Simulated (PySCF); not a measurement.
# C2HBrN3: the cost of one run

Programs: PySCF 2.14.0, with density-fitted response routines of our own. Each step states its level of theory. These are calculated values for one molecule in the gas phase, unless marked as measured. Atoms are numbered from 0 throughout.

### 1 The molecule as given

7 atoms, charge -1, multiplicity 1; geometry from: GFN2-xTB.

Bonds of the start (Å): Br0–C1 1.90, C1–C2 1.39, C2–N3 1.34, N3–N4 1.32, N4–N5 1.31, N5–C1 1.33, C2–H6 1.08.

### 2 Excited states and response: wB97X-D/def2-SVPD

Job settings and geometry (Å):

```
{"job": {"kind": "uv", "xc": "wB97X-D", "basis": "def2-SVPD", "nstates": 8, "ntriplets": 3}, "charge": -1, "multiplicity": 1}
Br     2.451723    -0.535323     0.407315
C      0.584898    -0.343881     0.091379
C     -0.142565     0.830694    -0.016308
N     -1.405366     0.452810    -0.237467
N     -1.426160    -0.869488    -0.260566
N     -0.234997    -1.385118    -0.063947
H      0.175801     1.855210     0.052516
```

Method: TDDFT wB97X-D/def2-SVPD, vertical, gas phase, core orbitals frozen in the response.

On the command line:

```sh
$ OMP_NUM_THREADS=1 python probes_run.py task.json out
```

This one command runs all jobs of the session in turn.

Q: Estimate the wall time and peak memory of this first job on 1 thread of Arm Neoverse V2, shared host.

About 14 s, with a peak of 0.67 GiB.
